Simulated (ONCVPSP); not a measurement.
# Cu: generating and testing an ONCV potential

Aim: build the potential from the settings below, then test how well it stands in for the atom: other configurations, scattering, ghost states and the plane-wave cutoff that it needs.

Method: ONCVPSP 4.0.1.1 (patched build), PBEsol, scalar-relativistic.

## (1) The atom and the settings

The settings as typed:

```
element                 : copper (Cu, Z = 29)
type                    : optimised norm-conserving Vanderbilt (ONCV)
frozen core             : [Ne] 3s2
valence charge          : 17
reference configuration : 3p6 3d10 4s1
partial waves           : 4s: rc 2.05 bohr, ncon 4, nbas 8, qcut 4.1 1/bohr, 2 projectors, debl 1.7 Ha; 3p: rc 1.05 bohr, ncon 3, nbas 7, qcut 13 1/bohr, 2 projectors, debl 2.5 Ha; 3d: rc 1.20 bohr, ncon 5, nbas 9, qcut 13.2 1/bohr, 3 projectors, debl 1.7 Ha
local potential         : polynomial inside 0.85 bohr (lpopt 5, dvloc0 -1 Ha)
core correction         : Teter function, fcfact 1.75, rcfact 1.4
```

The nodes and maxima of the atom's own shells, from an earlier all-electron run, set the scale for the radii.

All-electron outer shells of the reference configuration (PBEsol, scalar-relativistic, ld1.x):

```tsv
shell	level (eV)	outermost node (bohr)	outermost maximum (bohr)
3s	-114.40	0.29	0.61
3p	-72.00	0.26	0.62
3d	-5.06	–	0.60
4s	-4.61	0.89	2.27
4p	-0.64	0.98	3.56
```

## (2) Generation

Cu.dat

```
# ATOM AND REFERENCE CONFIGURATION
# atsym  z   nc   nv     iexc    psfile
  Cu 29.00    4    3  -116133      upf
#
#   n    l    f
    1    0    2.00
    2    0    2.00
    2    1    6.00
    3    0    2.00
    3    1    6.00
    3    2   10.00
    4    0    1.00
#
# PSEUDOPOTENTIAL AND OPTIMIZATION
# lmax
    2
#
#   l,   rc,      ep,       ncon, nbas, qcut
    0    2.05    0.00    4    8    4.10
    1    1.05    0.00    3    7   13.00
    2    1.20    0.00    5    9   13.20
#
# LOCAL POTENTIAL
# lloc, lpopt,  rc(5),   dvloc0
    4    5    0.85   -1.00
#
# VANDERBILT-KLEINMAN-BYLANDER PROJECTORs
# l, nproj, debl
    0    2    1.70
    1    2    2.50
    2    3    1.70
#
# MODEL CORE CHARGE
# icmod, fcfact, rcfact
    3    1.75    1.40
#
# LOG DERIVATIVE ANALYSIS
# epsh1, epsh2, depsh
   -4.00    5.00    0.02
#
# OUTPUT GRID
# rlmax, drl
    6.00    0.01
#
# TEST CONFIGURATIONS
# ncnf
    4
# nvcnf
#   n    l    f
    3
    3    1    6.00
    3    2   10.00
    4    0    0.00
#
    3
    3    1    6.00
    3    2    9.00
    4    0    0.00
#
    3
    3    1    6.00
    3    2    8.00
    4    0    0.00
#
    3
    3    1    6.00
    3    2   10.00
    4    0    0.50
#
```

On the command line:

```console
$ oncvpsp.x < Cu.dat > Cu.out
```

What the program wrote to Cu.out (without the consistency checks and plot data):

```text
ONCVPSP  (Optimized Norm-Conservinng Vanderbilt PSeudopotential)
scalar-relativistic version 4.0.1.1, modified

#   n    l    f        energy (Ha)
    1    0    2.00    -3.2497347E+02
    2    0    2.00    -3.9007500E+01
    2    1    6.00    -3.3677990E+01
    3    0    2.00    -4.2042910E+00
    3    1    6.00    -2.6459231E+00
    3    2   10.00    -1.8594224E-01
    4    0    1.00    -1.6936025E-01

Reference configufation results
  iterations    41
  all-electron total energy (Ha)   -1.65349048D+03

Begin loop to  construct optimized pseudo wave functions
and semi-local pseudopoentials for all angular momenta

   Wellstate for l =  0  n =  6
     eigenvalue =   1.5306
     asymptotic potential =   2.0306
     half-point radius =  4.7905

Calculating optimized projector #   1

 for l=   0

    Fraction of norm inside rc  0.253322
    Optimizing pswf for qcut=   4.10 a_B^-1,  ecut=   8.38 Ha
    Residual kinetic energy error=  2.71D-05 Ha

    Energy error per electron        Cutoff
         Ha          eV             Ha
         0.01000     0.27211        3.44
         0.00100     0.02721        5.68
         0.00010     0.00272        7.38
         0.00001     0.00027       12.70

Calculating optimized projector #   2

 for l=   0

    Fraction of norm inside rc  0.124626
    Optimizing pswf for qcut=   4.10 a_B^-1,  ecut=   8.38 Ha
    Residual kinetic energy error=  1.86D-04 Ha

    Energy error per electron        Cutoff
         Ha          eV             Ha
         0.01000     0.27211        5.10
         0.00100     0.02721        6.88
         0.00010     0.00272       10.64
         0.00001     0.00027       49.00

WARNING wellstate: negative energy specified for n= 4 l=  1
WARNING scattering state with energy  0.25000000
WARNING will be used for the first projector

   Wellstate for l =  1  n =  4
     eigenvalue =   0.2500
     asymptotic potential =   0.7500
     half-point radius =  3.4935

Calculating optimized projector #   1

 for l=   1

    Fraction of norm inside rc  0.846600
    Optimizing pswf for qcut=  13.02 a_B^-1,  ecut=  84.75 Ha
    Residual kinetic energy error=  4.95D-08 Ha

    Energy error per electron        Cutoff
         Ha          eV             Ha
         0.01000     0.27211       36.91
         0.00100     0.02721       46.93
         0.00010     0.00272       55.93
         0.00001     0.00027       63.87

Calculating optimized projector #   2

 for l=   1

    Fraction of norm inside rc  0.034451
    Optimizing pswf for qcut=  13.02 a_B^-1,  ecut=  84.75 Ha
    Residual kinetic energy error=  1.34D-08 Ha

    Energy error per electron        Cutoff
         Ha          eV             Ha
         0.01000     0.27211       25.78
         0.00100     0.02721       37.25
         0.00010     0.00272       46.92
         0.00001     0.00027       55.29

   Wellstate for l =  2  n =  4
     eigenvalue =   1.5141
     asymptotic potential =   2.0141
     half-point radius =  2.4253

   Wellstate for l =  2  n =  5
     eigenvalue =   3.2141
     asymptotic potential =   3.7141
     half-point radius =  2.7698

Calculating optimized projector #   1

 for l=   2

    Fraction of norm inside rc  0.704539
    Optimizing pswf for qcut=  13.19 a_B^-1,  ecut=  87.04 Ha
    Residual kinetic energy error=  4.65D-05 Ha

    Energy error per electron        Cutoff
         Ha          eV             Ha
         0.01000     0.27211       62.68
         0.00100     0.02721       73.62
         0.00010     0.00272       82.89
         0.00001     0.00027      231.12

Calculating optimized projector #   2

 for l=   2

    Fraction of norm inside rc  0.130267
    Optimizing pswf for qcut=  13.19 a_B^-1,  ecut=  87.04 Ha
    Residual kinetic energy error=  4.12D-05 Ha

    Energy error per electron        Cutoff
         Ha          eV             Ha
         0.01000     0.27211       60.87
         0.00100     0.02721       73.50
         0.00010     0.00272       83.31
         0.00001     0.00027      116.74

Calculating optimized projector #   3

 for l=   2

    Fraction of norm inside rc  0.079415
    Optimizing pswf for qcut=  13.19 a_B^-1,  ecut=  87.04 Ha
    Residual kinetic energy error=  8.44D-05 Ha

    Energy error per electron        Cutoff
         Ha          eV             Ha
         0.01000     0.27211       62.32
         0.00100     0.02721       75.86
         0.00010     0.00272       86.72
         0.00001     0.00027      119.43

Construct Vanderbilt / Kleinmman-Bylander projectors

B matrix Hermiticity error, ll=   0
   1   2   -6.1424E-05

  Orthonormal projector coefficients  8.3225E+00  5.5541E-01

B matrix Hermiticity error, ll=   1
   1   2    3.3691E-04

  Orthonormal projector coefficients  5.5159E+00  8.8730E-01

B matrix Hermiticity error, ll=   2
   1   2    2.5696E-04
   1   3   -3.7599E-04
   2   3    1.1937E-04

  Orthonormal projector coefficients -3.0854E+01 -9.9716E+00 -2.9396E+00

Model core correction analysis
  based on d2Exc/dn_idn_j

d2excae - all-electron derivatives

   -3.792420D-02   -2.718616D-02   -1.868360D-03
   -2.718637D-02   -2.463616D-02   -7.531538D-03
   -1.868159D-03   -7.528075D-03   -3.748604D-02

d2excps - pseudofunction derivatives with no core correction

   -4.383907D-02   -3.284852D-02   -1.450171D-03
   -3.284882D-02   -2.831025D-02   -7.469759D-03
   -1.449957D-03   -7.466254D-03   -3.759451D-02

rms 2nd derivative error    3.543060E-03

rmatch, rhocmatch    0.3693   62.1981

Teter function model core charge with specified parameters

d2excps - pseudofunction derivatives with core correction

   -4.132842D-02   -3.175369D-02   -1.449153D-03
   -3.175392D-02   -2.765340D-02   -7.469159D-03
   -1.448939D-03   -7.465654D-03   -3.759451D-02

rms 2nd derivative error    2.641304E-03

Pseudoatom total energy -148.160209

Diagnostic tests using Vanderbilt-Kleinman-Bylander pseudopotentials
  1 or more projectors used as specified by nproj input data

   l    rcore       rmatch      e in        delta e   norm test  slope test

   0   2.0560153   2.1184403  -0.1693602  -0.0000004   1.0000171   1.0000048
   0   2.0560153   2.1184403   1.5306398   0.0000006   1.0001571   1.0001571

   1   1.0520890   1.0840327  -2.6459231  -0.0000023   1.0002001   1.0002275
   1   1.0520890   1.0840327   0.2500000   0.0000684   1.0004347   1.0004347

   2   1.2000741   1.2365110  -0.1859422  -0.0000152   1.0001388   1.0001280
   2   1.2000741   1.2365110   1.5140578   0.0000033   1.0003176   1.0003176
   2   1.2000741   1.2365110   3.2140578   0.0000625   1.0003589   1.0003589

 Testing for bound ghosts
   n   l    E NL Schr. Eq   E Basis Diag.   E Cutoff

       0                       -6.058302     61.57  WARNING - GHOST(-)
   1   0       -0.169361       -0.157792     61.57

   2   1       -2.645925       -2.645752    201.52

   3   2       -0.185957       -0.176027    384.79

 Testing for highly-localized positive-energy ghosts
       l    <radius>/rc     E Basis Diag.   E Cutoff

Test configuration 0

   n   l     f        eae           eps        diff
   1   0  2.0000 -324.97347039
   2   0  2.0000  -39.00749990
   2   1  6.0000  -33.67798976
   3   0  2.0000   -4.20429104
   3   1  6.0000   -2.64592314   -2.64592545   -2.31D-06
   3   2 10.0000   -0.18594224   -0.18595742   -1.52D-05
   4   0  1.0000   -0.16936025   -0.16936069   -4.36D-07

    Total energies and differences
      AE_ref= -1.65349048D+03  AE_tst= -1.65349048D+03  dif=  0.00D+00
      PS_ref= -1.48160209D+02  PS_tst= -1.48160209D+02  dif=  8.53D-13
      PSP excitation error= -8.53D-13

Test configuration 1

   n   l     f        eae           eps        diff
   1   0  2.0000 -325.28907822
   2   0  2.0000  -39.31314948
   2   1  6.0000  -33.98450218
   3   0  2.0000   -4.51954537
   3   1  6.0000   -2.96243084   -2.96015283    2.28D-03
   3   2 10.0000   -0.50135177   -0.50067190    6.80D-04

    Total energies and differences
      AE_ref= -1.65349048D+03  AE_tst= -1.65319260D+03  dif=  2.98D-01
      PS_ref= -1.48160209D+02  PS_tst= -1.47861914D+02  dif=  2.98D-01
      PSP excitation error= -4.17D-04

Test configuration 2

   n   l     f        eae           eps        diff
   1   0  2.0000 -325.91458699
   2   0  2.0000  -39.95090070
   2   1  6.0000  -34.62084051
   3   0  2.0000   -5.14282741
   3   1  6.0000   -3.58067272   -3.57843850    2.23D-03
   3   2  9.0000   -1.08797326   -1.08640001    1.57D-03

    Total energies and differences
      AE_ref= -1.65349048D+03  AE_tst= -1.65240935D+03  dif=  1.08D+00
      PS_ref= -1.48160209D+02  PS_tst= -1.47079732D+02  dif=  1.08D+00
      PSP excitation error=  6.56D-04

Test configuration 3

psatom: WARNING lschvkbb convergence error n,l,iter=   3   2   3
ea(ii),et,emin,emax -1.859574E-01 -2.045532E-01 -2.045532E-01 -2.045532E-01
run_config: WARNING for fully non-local PS atom, stg. 1
 WARNING no output for configuration 4

Test configuration 4

   n   l     f        eae           eps        diff
   1   0  2.0000 -325.12316888
   2   0  2.0000  -39.15283676
   2   1  6.0000  -33.82370859
   3   0  2.0000   -4.35395164
   3   1  6.0000   -2.79618779   -2.79518253    1.01D-03
   3   2 10.0000   -0.33606044   -0.33575386    3.07D-04
   4   0  0.5000   -0.29626268   -0.29665942   -3.97D-04

    Total energies and differences
      AE_ref= -1.65349048D+03  AE_tst= -1.65337449D+03  dif=  1.16D-01
      PS_ref= -1.48160209D+02  PS_tst= -1.48044177D+02  dif=  1.16D-01
      PSP excitation error= -4.79D-05
```

Wall time 7 s (1 thread of Neoverse-N1, shared host).

The projector energies used in the p channel were -2.646, 0.250 Ha; the program set a typed value aside.

Partial waves on a coarse radial grid (AE all-electron, PS pseudo):

```csv
r (bohr),4s AE,4s PS
0.103,0.0951,0.0014
0.205,0.1232,0.0049
0.308,-0.0489,0.0123
0.410,-0.1952,0.0254
0.513,-0.2532,0.0454
0.615,-0.2328,0.0727
0.718,-0.1625,0.1076
0.820,-0.0683,0.1487
0.923,0.0345,0.1955
1.025,0.1341,0.2455
1.128,0.2269,0.2981
1.230,0.3086,0.3506
1.332,0.3792,0.4016
1.435,0.4395,0.4499
1.538,0.4894,0.4934
1.640,0.5294,0.5306
1.743,0.5612,0.5615
1.845,0.5853,0.5853
1.948,0.6029,0.6029
2.050,0.6146,0.6145
2.153,0.6213,0.6213
2.255,0.6237,0.6237
2.358,0.6224,0.6224
2.460,0.6180,0.6180
2.562,0.6109,0.6109
2.665,0.6014,0.6014
```

Densities times 4π (e/bohr³); a dash where the program caps the true core:

```csv
r (bohr),pseudo valence,true core,model core
0.103,5.715,–,95.96
0.308,48.79,163.2,33.97
0.513,67.67,15.76,3.238
0.718,37.2,6.191,0.01535
0.923,14.88,2.024,0.00125
1.128,6.294,0.5784,0.0001034
1.332,2.903,0.1578,4.263e-06
1.538,1.46,0.04175,1.528e-07
1.743,0.8098,0.01106,0
1.948,0.4862,0.002939,0
2.153,0.3099,0.0007855,0
2.358,0.2062,0.000211,0
2.562,0.1417,5.746e-05,0
```

## (3) Transferability, from the output's test configurations

1 test gave no usable energy difference (3p6 3d8 4s0).

Energies count from the reference configuration 3p6 3d10 4s1; the error is all-electron less pseudo.

```csv
valence configuration,charge,ΔE all-electron (eV),error AE − PS (meV)
3p6 3d10 4s0,+1,8.106,-11
3p6 3d9 4s0,+2,29.419,+18
3p6 3d10 4s0.5,+0.5,3.156,-1.3
```

## (4) Does it scatter like the atom?

Taken from the files of the generation run. The phase is arctan(r·R′/R) of the radial function R, unwrapped, with energies in Ha. A pole is an energy at which the radial function vanishes at the test radius. The pseudo phase is shifted by a multiple of π to meet the all-electron one at the reference energy. Levels narrower than the energy grid can be missing from the poles. The last column is the largest difference on the grid between −0.5 and +0.5 Ha.

| channel | radius (bohr) | reference (Ha) | poles AE | poles PS | window around the reference with phases within 0.05 rad (Ha) | largest difference near zero (rad) |
| --- | --- | --- | --- | --- | --- | --- |
| s | 2.08 | -0.17 | 1.67 | 1.67 | below 3.5 | 0.000 |
| p | 1.06 | -2.65 | -0.94 | -0.94 | the whole range | 0.000 |
| d | 1.21 | -0.19 | 0.91 | 0.91 | the whole range | 0.000 |

Phases (rad) along the scan:

```csv
E (Ha),s AE,s PS,p AE,p PS
-3.98,1.364,1.348,-0.267,-0.267
-3.50,1.332,1.327,-0.749,-0.749
-3.02,1.302,1.299,-1.072,-1.072
-2.54,1.262,1.259,-1.268,-1.268
-2.06,1.202,1.200,-1.395,-1.395
-1.58,1.102,1.100,-1.484,-1.484
-1.10,0.896,0.895,-1.552,-1.552
-0.62,0.342,0.341,-1.606,-1.606
-0.14,-0.695,-0.695,-1.653,-1.653
0.34,-1.206,-1.206,-1.696,-1.696
0.82,-1.405,-1.406,-1.736,-1.736
1.30,-1.512,-1.512,-1.777,-1.777
1.78,-1.587,-1.587,-1.820,-1.820
2.26,-1.653,-1.654,-1.867,-1.867
2.74,-1.728,-1.731,-1.921,-1.921
3.22,-1.837,-1.851,-1.985,-1.985
3.70,-2.064,-2.153,-2.065,-2.065
4.18,-2.826,-3.413,-2.167,-2.168
4.66,-4.002,-4.302,-2.305,-2.306
```

## (5) Plane-wave cutoff and ghosts

Read off the output, the cutoffs (Ha) at which the residual kinetic energy of the hardest occupied pseudo-wave falls to 1 and 0.1 mHa per electron: 74 Ha and 83 Ha.

The program's own ghost test: GHOST(-) flagged for s at -164.9 eV; no localised positive-energy state flagged.

Cutoff (Ha) at which the first wave of each channel reaches a given error (Ha per electron):

```csv
error,s,p,d
1.0e-02,3.4,36.9,62.7
3.2e-03,4.7,42.2,68.7
1.0e-03,5.7,46.9,73.6
3.2e-04,6.5,51.8,78.3
1.0e-04,7.4,55.9,82.9
3.2e-05,8.7,60.2,104.8
1.0e-05,12.7,63.9,231.1
```

## (6) Summary of results

| quantity | value |
| --- | --- |
| cutoffs for 1 and 0.1 mHa per electron, occupied waves | 74 Ha and 83 Ha |
| bound ghosts | s at -164.85 eV |
| GHOST(+) flags | none at low energy |
| largest test error (AE − PS) | +18 meV, for 3p6 3d9 4s0 (1 test unsolved) |
| largest phase difference near zero energy, channels read | 0.000 rad |
| rms error of d²Exc/dn², without and with the model core | 3.54 and 2.64 mHa |
| projector energies reset by the program | p: -2.646, 0.250 Ha |

It has a bound ghost (s), a state that the atom doesn't have, and that rules the file out. The worst unpolarised test, 3p6 3d9 4s0, is off by 18 meV on 29.4 eV; by total energies transferability rates as good where solved. Atomic tests can pass in spite of a ghost, since they solve only for the levels asked. Of the tests 1 gave no usable energy difference, which is a warning in itself. The potential is very hard: the looser tolerance needs 74 Ha. At the looser tolerance the 3d wave is the slowest; 3p needs 47 Ha. Near zero energy the phases of the channels with partial waves agree within 0.001 rad. All of this concerns the isolated atom, not yet a solid.
